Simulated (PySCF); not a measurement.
**[Er(C4H4)2]−: forces at shaken geometries**

Aim: move all atoms of relaxed [Er(C4H4)2]− at random and read energies and forces. It is a constructed species; whether it can be made isn't addressed.

Program: PySCF 2.14.0. Level of theory: r2SCAN, Er lcecp-1-SVP with ECP57, C def2-SVP, H def2-SVP; scalar-relativistic core potentials, no spin–orbit coupling. These are calculated values, not measurements.

3 further runs of the same task are left out: 2 for a known fault of the program, 1 that didn't finish.

### Step 1. The starting structure

17 atoms, charge -1, spin multiplicity 1.

Bond lengths: Er1–C2 2.562 Å, Er1–C3 2.462 Å, Er1–C4 2.476 Å, Er1–C5 2.587 Å, Er1–C10 2.476 Å, Er1–C11 2.586 Å, Er1–C12 2.561 Å, Er1–C13 2.461 Å, C2–C3 1.476 Å, C2–C5 1.436 Å, C2–H6 1.098 Å, C3–C4 1.495 Å, C3–H7 1.097 Å, C4–C5 1.460 Å, C4–H8 1.095 Å, C5–H9 1.099 Å, C10–C11 1.460 Å, C10–C13 1.495 Å and more. Angles: C2–Er1–C3 34.1°, C2–Er1–C4 48.4°, C2–Er1–C5 32.4°, C2–Er1–C10 123.2°, C2–Er1–C11 130.0°, C2–Er1–C12 161.3°, C2–Er1–C13 151.2°, C3–Er1–C4 35.3°, C3–Er1–C5 48.6°, C3–Er1–C10 157.3°, C3–Er1–C11 148.7°, C3–Er1–C12 151.8°, C3–Er1–C13 162.1°, C4–Er1–C5 33.4°, C4–Er1–C10 139.5°, C4–Er1–C11 114.1°, C4–Er1–C12 123.7°, C4–Er1–C13 157.8° and more.

Geometry (Å):

| atom | x (Å) | y (Å) | z (Å) |
| --- | --- | --- | --- |
| Er1 | -0.0033 | 0.6102 | -0.0053 |
| C2 | 1.0136 | 0.2142 | 2.3130 |
| C3 | -0.2239 | 1.0119 | 2.4132 |
| C4 | -0.9953 | -0.2308 | 2.1022 |
| C5 | 0.2592 | -0.9727 | 2.0236 |
| H6 | 2.0848 | 0.4516 | 2.3644 |
| H7 | -0.4796 | 1.8298 | 3.0978 |
| H8 | -2.0139 | -0.5346 | 2.3650 |
| H9 | 0.5252 | -1.9823 | 1.6818 |
| C10 | 1.0010 | -0.2633 | -2.0929 |
| C11 | -0.2529 | -1.0055 | -2.0092 |
| C12 | -1.0071 | 0.1757 | -2.3214 |
| C13 | 0.2300 | 0.9732 | -2.4285 |
| H14 | 2.0217 | -0.5700 | -2.3438 |
| H15 | -0.5196 | -2.0088 | -1.6501 |
| H16 | -2.0781 | 0.4113 | -2.3835 |
| H17 | 0.4882 | 1.7789 | -3.1264 |

Formal oxidation states: Er +3. Each metal's 11 4f electrons lie in its core potential, so multiplicities, spins and levels count the valence alone. An earlier session relaxed this geometry at r2SCAN, Er lcecp-1-SVP with ECP57, C def2-SVP, H def2-SVP (singlet, point group C2).

Its energy there is -347.381507 Eh.

### Step 2. Atoms moved at random, σ = 0.1 Å

run.py (the lines that set the calculation)

```python
mol = gto.M(atom='''
Er    -0.02071     0.66095    -0.12402
C      0.95221     0.16867     2.28383
C     -0.20641     0.89233     2.25110
C     -1.05863    -0.07187     2.21652
C      0.14562    -1.04667     2.12815
H      1.98719     0.37944     2.25138
H     -0.40190     1.89474     3.12977
H     -2.02679    -0.68585     2.23776
H      0.46996    -1.95187     1.58821
C      1.08317    -0.40847    -1.94791
C     -0.28481    -0.90859    -1.85107
C     -0.86570     0.25402    -2.48806
C      0.30127     0.88292    -2.38044
H      2.04907    -0.36630    -2.19341
H     -0.38819    -1.95065    -1.75016
H     -2.13910     0.47172    -2.28391
H      0.45385     1.67422    -3.06777''',
    basis={'Er': 'lcecp-1-SVP', 'C': 'def2-SVP', 'H': 'def2-SVP'},
    ecp={'Er': 'lcecp-1-SVP'},
    charge=-1, spin=0)
mf = dft.RKS(mol, xc='R2SCAN')
mf.grids.atom_grid = (50, 194)  # f atoms: unpruned, at least (60, 302)
mf = mf.density_fit()  # fitting sets: Er AutoAux, C def2-universal-JKFIT, H def2-universal-JKFIT
mf.conv_tol = 1e-08; mf.max_cycle = 55
mf.kernel(dm0)  # dm0: the density of the relaxed state
```

Launch:

```console
$ OMP_NUM_THREADS=4 python run.py
```

Output:

```text
init E= -347.181539329991
  HOMO = -0.1269727778429  LUMO = -0.0475878433176558  gap/eV = 2.16017
cycle= 1 E= -347.093383784817  delta_E= 0.0882  |g|= 0.557  |ddm|=  2.1
  HOMO = 0.0835328449979436  LUMO = 0.0946212579467307  gap/eV = 0.30173
cycle= 2 E= -346.099321742974  delta_E= 0.994  |g|= 1.65  |ddm|= 4.55
  HOMO = 0.0322018450201096  LUMO = 0.098612264409299  gap/eV = 1.80712
cycle= 3 E= -347.120845138564  delta_E= -1.02  |g|= 0.448  |ddm|= 4.11
  HOMO = 0.0247657588083712  LUMO = 0.080973406223972  gap/eV = 1.52949
cycle= 4 E= -347.186048724193  delta_E= -0.0652  |g|= 0.117  |ddm|= 0.866
  HOMO = 0.0297543503397559  LUMO = 0.0768587652324992  gap/eV = 1.28178
cycle= 5 E= -347.187047935995  delta_E= -0.000999  |g|= 0.108  |ddm|= 0.395
  HOMO = 0.0318008413869659  LUMO = 0.077198101996812  gap/eV = 1.23532
cycle= 6 E= -347.18996012438  delta_E= -0.00291  |g|= 0.0377  |ddm|= 0.256
  HOMO = 0.032231379510236  LUMO = 0.0775848621207942  gap/eV = 1.23413
cycle= 7 E= -347.190355181119  delta_E= -0.000395  |g|= 0.0119  |ddm|= 0.0949
  HOMO = 0.0314988203943898  LUMO = 0.0773852099240298  gap/eV = 1.24863
cycle= 8 E= -347.190391340019  delta_E= -3.62e-05  |g|= 0.00565  |ddm|= 0.0264
  HOMO = 0.0311780196774087  LUMO = 0.0773111804185866  gap/eV = 1.25535
cycle= 9 E= -347.190399755955  delta_E= -8.42e-06  |g|= 0.00183  |ddm|= 0.0101
  HOMO = 0.0312620511802368  LUMO = 0.0773530797632542  gap/eV = 1.25420
cycle= 10 E= -347.190400649513  delta_E= -8.94e-07  |g|= 0.000805  |ddm|= 0.00427
  HOMO = 0.0312076112859891  LUMO = 0.0773152356799436  gap/eV = 1.25465
cycle= 11 E= -347.190400829364  delta_E= -1.8e-07  |g|= 0.000164  |ddm|= 0.00162
  HOMO = 0.0312058014604712  LUMO = 0.0773031024214941  gap/eV = 1.25437
cycle= 12 E= -347.190400833064  delta_E= -3.7e-09  |g|= 0.000116  |ddm|= 0.000427
  HOMO = 0.0311995605889308  LUMO = 0.0773055471963993  gap/eV = 1.25461
cycle= 13 E= -347.190400837315  delta_E= -4.25e-09  |g|= 2.24e-05  |ddm|= 0.000234
  HOMO = 0.0312001312476546  LUMO = 0.0773046168258844  gap/eV = 1.25457
Extra cycle  E= -347.190400836871  delta_E= 4.44e-10  |g|= 4.44e-05  |ddm|= 0.000127
converged SCF energy = -347.190400836871
```

Run time: 28 s. Hardware: 4 threads of Intel Xeon, shared host.

Result: E = -347.190401 Eh (+5.200 eV from the relaxed state), HOMO 0.85 eV, LUMO 2.10 eV, Mulliken charge on Er1 +0.54 e, largest force component 13.063 eV/Å. The highest filled level lies above zero; it isn't the detachment energy.

| atom | Fx | Fy | Fz (eV/Å) |
| --- | --- | --- | --- |
| Er1 | -0.413 | -0.499 | 3.106 |
| C2 | 1.797 | -2.900 | -0.979 |
| C3 | 1.286 | 13.063 | 4.754 |
| C4 | -5.299 | -11.556 | -2.198 |
| C5 | 0.245 | 1.841 | -0.400 |
| H6 | 1.500 | 0.461 | 0.189 |
| H7 | 0.518 | -1.979 | -2.405 |
| H8 | 0.537 | 2.377 | 0.281 |
| H9 | -0.545 | -0.383 | 0.007 |
| C10 | -5.134 | 4.311 | 0.320 |
| C11 | 0.851 | -1.739 | -1.167 |
| C12 | -7.648 | -4.478 | 1.848 |
| C13 | 4.735 | 2.832 | -1.027 |
| H14 | 4.223 | -1.323 | -1.136 |
| H15 | -1.353 | -1.702 | 0.308 |
| H16 | 3.342 | 0.126 | -0.776 |
| H17 | 1.354 | 1.550 | -0.726 |

### Step 3. Atoms moved at random, σ = 0.15 Å

run.py (the lines that set the calculation)

```python
mol = gto.M(atom='''
Er     0.07961     0.62001    -0.25465
C      0.83739    -0.07474     2.23439
C     -0.18316     1.23522     2.53906
C     -1.31784    -0.03663     1.97076
C      0.21943    -0.90918     2.10035
H      2.14180     0.35627     2.45407
H     -0.46931     1.83991     2.96359
H     -2.11153    -0.29160     2.44453
H      0.57540    -1.93296     1.85848
C      0.80868    -0.44900    -2.00837
C     -0.20975    -1.00974    -2.19391
C     -1.01881     0.20127    -2.49180
C      0.25163     0.90206    -2.51980
H      2.17178    -0.75489    -2.40036
H     -0.54651    -2.35530    -1.56225
H     -1.80907     0.57737    -2.13746
H      0.63038     1.97067    -2.99663''',
    basis={'Er': 'lcecp-1-SVP', 'C': 'def2-SVP', 'H': 'def2-SVP'},
    ecp={'Er': 'lcecp-1-SVP'},
    charge=-1, spin=0)
mf = dft.RKS(mol, xc='R2SCAN')
mf.grids.atom_grid = (50, 194)  # f atoms: unpruned, at least (60, 302)
mf = mf.density_fit()  # fitting sets: Er AutoAux, C def2-universal-JKFIT, H def2-universal-JKFIT
mf.conv_tol = 1e-08; mf.max_cycle = 55
mf.kernel(dm0)  # dm0: the density of the relaxed state
```

Launch:

```console
$ OMP_NUM_THREADS=4 python run.py
```

Output:

```text
init E= -346.763568877431
  HOMO = -0.142694414911258  LUMO = -0.116694331403581  gap/eV = 0.70750
cycle= 1 E= -346.469567640073  delta_E= 0.294  |g|= 0.806  |ddm|= 3.15
  HOMO = 0.0720158524517786  LUMO = 0.0930672816369391  gap/eV = 0.57284
cycle= 2 E= -345.653097334169  delta_E= 0.816  |g|= 1.81  |ddm|= 4.86
  HOMO = 0.0554119763602809  LUMO = 0.0829215723167955  gap/eV = 0.74857
cycle= 3 E= -346.663430287174  delta_E= -1.01  |g|= 0.235  |ddm|= 3.58
  HOMO = 0.0276880354812885  LUMO = 0.0676336623437273  gap/eV = 1.08698
cycle= 4 E= -346.67083048545  delta_E= -0.0074  |g|= 0.157  |ddm|= 0.695
  HOMO = 0.042832673968304  LUMO = 0.0687612504432522  gap/eV = 0.70555
cycle= 5 E= -346.675962985405  delta_E= -0.00513  |g|= 0.0912  |ddm|= 0.413
  HOMO = 0.0385246608518521  LUMO = 0.0702833985673532  gap/eV = 0.86420
cycle= 6 E= -346.678653334964  delta_E= -0.00269  |g|= 0.026  |ddm|= 0.187
  HOMO = 0.0381095025002125  LUMO = 0.0689549172403776  gap/eV = 0.83935
cycle= 7 E= -346.678845360786  delta_E= -0.000192  |g|= 0.00917  |ddm|= 0.0571
  HOMO = 0.0376499869030962  LUMO = 0.0687625080647543  gap/eV = 0.84661
cycle= 8 E= -346.678866867896  delta_E= -2.15e-05  |g|= 0.00367  |ddm|= 0.018
  HOMO = 0.0377088810431196  LUMO = 0.0687189244342292  gap/eV = 0.84383
cycle= 9 E= -346.678870543786  delta_E= -3.68e-06  |g|= 0.00176  |ddm|= 0.00969
  HOMO = 0.0375837962938004  LUMO = 0.0686782152539855  gap/eV = 0.84612
cycle= 10 E= -346.678871443243  delta_E= -8.99e-07  |g|= 0.000772  |ddm|= 0.00367
  HOMO = 0.0375595374995044  LUMO = 0.068637973480179  gap/eV = 0.84569
cycle= 11 E= -346.678871606847  delta_E= -1.64e-07  |g|= 0.000252  |ddm|= 0.00192
  HOMO = 0.037539692550455  LUMO = 0.0686241463649626  gap/eV = 0.84585
cycle= 12 E= -346.67887162664  delta_E= -1.98e-08  |g|= 0.000101  |ddm|= 0.000643
  HOMO = 0.0375382198583338  LUMO = 0.0686243050906707  gap/eV = 0.84590
cycle= 13 E= -346.678871629303  delta_E= -2.66e-09  |g|= 4.31e-05  |ddm|= 0.000205
  HOMO = 0.0375344054873956  LUMO = 0.0686207239418213  gap/eV = 0.84590
Extra cycle  E= -346.678871627012  delta_E= 2.29e-09  |g|= 9.88e-05  |ddm|= 0.000208
converged SCF energy = -346.678871627012
```

Wall time 26 s (4 threads of Intel Xeon, shared host).

Result: E = -346.678872 Eh (+19.120 eV from the relaxed state), HOMO 1.02 eV, LUMO 1.87 eV, Mulliken charge on Er1 +0.55 e, largest force component 39.470 eV/Å. The gap is small, and the closed shell wasn't tested for a lower spin-broken solution. The highest filled level lies above zero; it isn't the detachment energy.

| atom | Fx | Fy | Fz (eV/Å) |
| --- | --- | --- | --- |
| Er1 | -2.163 | 0.816 | 5.306 |
| C2 | 25.506 | 39.470 | 9.659 |
| C3 | 9.066 | -25.655 | -19.075 |
| C4 | 10.574 | 2.678 | -4.453 |
| C5 | -25.641 | -32.976 | -6.736 |
| H6 | -3.054 | -2.036 | -1.107 |
| H7 | -8.696 | 20.838 | 15.285 |
| H8 | -5.837 | -2.268 | 4.014 |
| H9 | -0.797 | -0.042 | -0.037 |
| C10 | 22.247 | 8.680 | -1.790 |
| C11 | -18.598 | -11.663 | -0.886 |
| C12 | 7.132 | -4.065 | -2.618 |
| C13 | 1.543 | 2.784 | -0.499 |
| H14 | -3.430 | 0.419 | 1.151 |
| H15 | 0.519 | 3.530 | -1.581 |
| H16 | -7.787 | 2.566 | 2.592 |
| H17 | -0.581 | -3.076 | 0.777 |

### Step 4. Atoms moved at random, σ = 0.1 Å

run.py (the lines that set the calculation)

```python
mol = gto.M(atom='''
Er    -0.10980     0.57494    -0.12684
C      1.00906     0.27426     2.22770
C     -0.17011     1.04345     2.40745
C     -1.14676    -0.31977     2.06388
C      0.34117    -0.99235     1.97760
H      2.12400     0.64899     2.32575
H     -0.47517     1.67995     3.14763
H     -2.09918    -0.53869     2.17052
H      0.48215    -1.91900     1.64136
C      1.09829    -0.25741    -2.10330
C     -0.18845    -1.02142    -1.85906
C     -1.00450     0.30732    -2.11247
C      0.25952     0.84423    -2.23009
H      1.94359    -0.57803    -2.54861
H     -0.40704    -2.02636    -1.64666
H     -1.92303     0.46369    -2.25805
H      0.31638     1.70493    -3.07680''',
    basis={'Er': 'lcecp-1-SVP', 'C': 'def2-SVP', 'H': 'def2-SVP'},
    ecp={'Er': 'lcecp-1-SVP'},
    charge=-1, spin=0)
mf = dft.RKS(mol, xc='R2SCAN')
mf.grids.atom_grid = (50, 194)  # f atoms: unpruned, at least (60, 302)
mf = mf.density_fit()  # fitting sets: Er AutoAux, C def2-universal-JKFIT, H def2-universal-JKFIT
mf.conv_tol = 1e-08; mf.max_cycle = 55
mf.kernel(dm0)  # dm0: the density of the relaxed state
```

Launch:

```console
$ OMP_NUM_THREADS=4 python run.py
```

Output:

```text
init E= -347.368111301406
  HOMO = 0.0293262887835847  LUMO = 0.0896252970681078  gap/eV = 1.64082
cycle= 1 E= -347.182827680524  delta_E= 0.185  |g|= 0.285  |ddm|= 1.71
  HOMO = 0.0490329748447369  LUMO = 0.103781937941908  gap/eV = 1.48980
cycle= 2 E= -347.148128959171  delta_E= 0.0347  |g|= 0.457  |ddm|= 1.12
  HOMO = 0.0286542167544442  LUMO = 0.0888845301970589  gap/eV = 1.63895
cycle= 3 E= -347.200790362654  delta_E= -0.0527  |g|= 0.115  |ddm|= 0.736
  HOMO = 0.0264365092029768  LUMO = 0.0886792625011025  gap/eV = 1.69371
cycle= 4 E= -347.203931267107  delta_E= -0.00314  |g|= 0.0575  |ddm|= 0.264
  HOMO = 0.0261368446084617  LUMO = 0.0896079010805302  gap/eV = 1.72714
cycle= 5 E= -347.204844662437  delta_E= -0.000913  |g|= 0.0112  |ddm|= 0.0933
  HOMO = 0.0272822631037732  LUMO = 0.0897738345105665  gap/eV = 1.70048
cycle= 6 E= -347.204871776911  delta_E= -2.71e-05  |g|= 0.00568  |ddm|= 0.0253
  HOMO = 0.0269144168132615  LUMO = 0.0898345308314811  gap/eV = 1.71214
cycle= 7 E= -347.204881741314  delta_E= -9.96e-06  |g|= 0.00175  |ddm|= 0.0113
  HOMO = 0.0268558976357002  LUMO = 0.0897574728084741  gap/eV = 1.71164
cycle= 8 E= -347.204882535515  delta_E= -7.94e-07  |g|= 0.000693  |ddm|= 0.00377
  HOMO = 0.0268883311911864  LUMO = 0.0897519327689532  gap/eV = 1.71061
cycle= 9 E= -347.204882673797  delta_E= -1.38e-07  |g|= 0.000201  |ddm|= 0.0013
  HOMO = 0.026887773820053  LUMO = 0.0897635032519433  gap/eV = 1.71094
cycle= 10 E= -347.204882685394  delta_E= -1.16e-08  |g|= 7.04e-05  |ddm|= 0.000449
  HOMO = 0.0268844238468659  LUMO = 0.0897577331715186  gap/eV = 1.71087
cycle= 11 E= -347.204882686898  delta_E= -1.5e-09  |g|= 1.63e-05  |ddm|= 0.000166
  HOMO = 0.026882788063638  LUMO = 0.089758057598547  gap/eV = 1.71092
Extra cycle  E= -347.204882686738  delta_E= 1.6e-10  |g|= 2.85e-05  |ddm|= 7.12e-05
converged SCF energy = -347.204882686738
```

Run time: 24 s. Hardware: 4 threads of Intel Xeon, shared host.

Result: E = -347.204883 Eh (+4.806 eV from the relaxed state), HOMO 0.73 eV, LUMO 2.44 eV, Mulliken charge on Er1 +0.46 e, largest force component 11.233 eV/Å. The highest filled level lies above zero; it isn't the detachment energy.

| atom | Fx | Fy | Fz (eV/Å) |
| --- | --- | --- | --- |
| Er1 | 0.481 | 0.717 | 7.691 |
| C2 | 1.531 | -1.066 | 0.317 |
| C3 | -2.559 | -3.017 | -3.060 |
| C4 | 11.233 | 2.989 | -0.876 |
| C5 | -3.975 | 5.624 | 1.500 |
| H6 | -1.986 | -1.035 | -0.243 |
| H7 | -0.544 | 2.266 | 2.184 |
| H8 | -5.028 | -1.477 | 1.018 |
| H9 | 1.516 | -4.276 | -1.608 |
| C10 | -5.149 | -1.924 | 1.650 |
| C11 | 0.004 | 2.591 | -1.669 |
| C12 | 6.737 | -7.084 | 0.401 |
| C13 | 1.920 | 7.698 | -7.368 |
| H14 | 3.427 | -0.834 | -1.146 |
| H15 | -0.483 | -1.784 | 0.549 |
| H16 | -7.769 | 1.761 | -1.370 |
| H17 | 0.644 | -1.153 | 2.031 |

### Step 5. Results

| σ (Å) | energy rise (eV) | harmonic estimate −½ F·u (eV) | largest force component (eV/Å) |
| --- | --- | --- | --- |
| 0.1 | 5.200 | 4.801 | 13.06 |
| 0.15 | 19.120 | 20.828 | 39.47 |
| 0.1 | 4.806 | 4.805 | 11.23 |

Every displacement raises the energy. For a harmonic well the rise equals −½ F·u; the two differ by at most 9 % here (a move with σ = 0.15 Å), from anharmonicity, the grid and the small forces left at the relaxed point. The bases are small and lack diffuse functions. Spin–orbit coupling is left out.
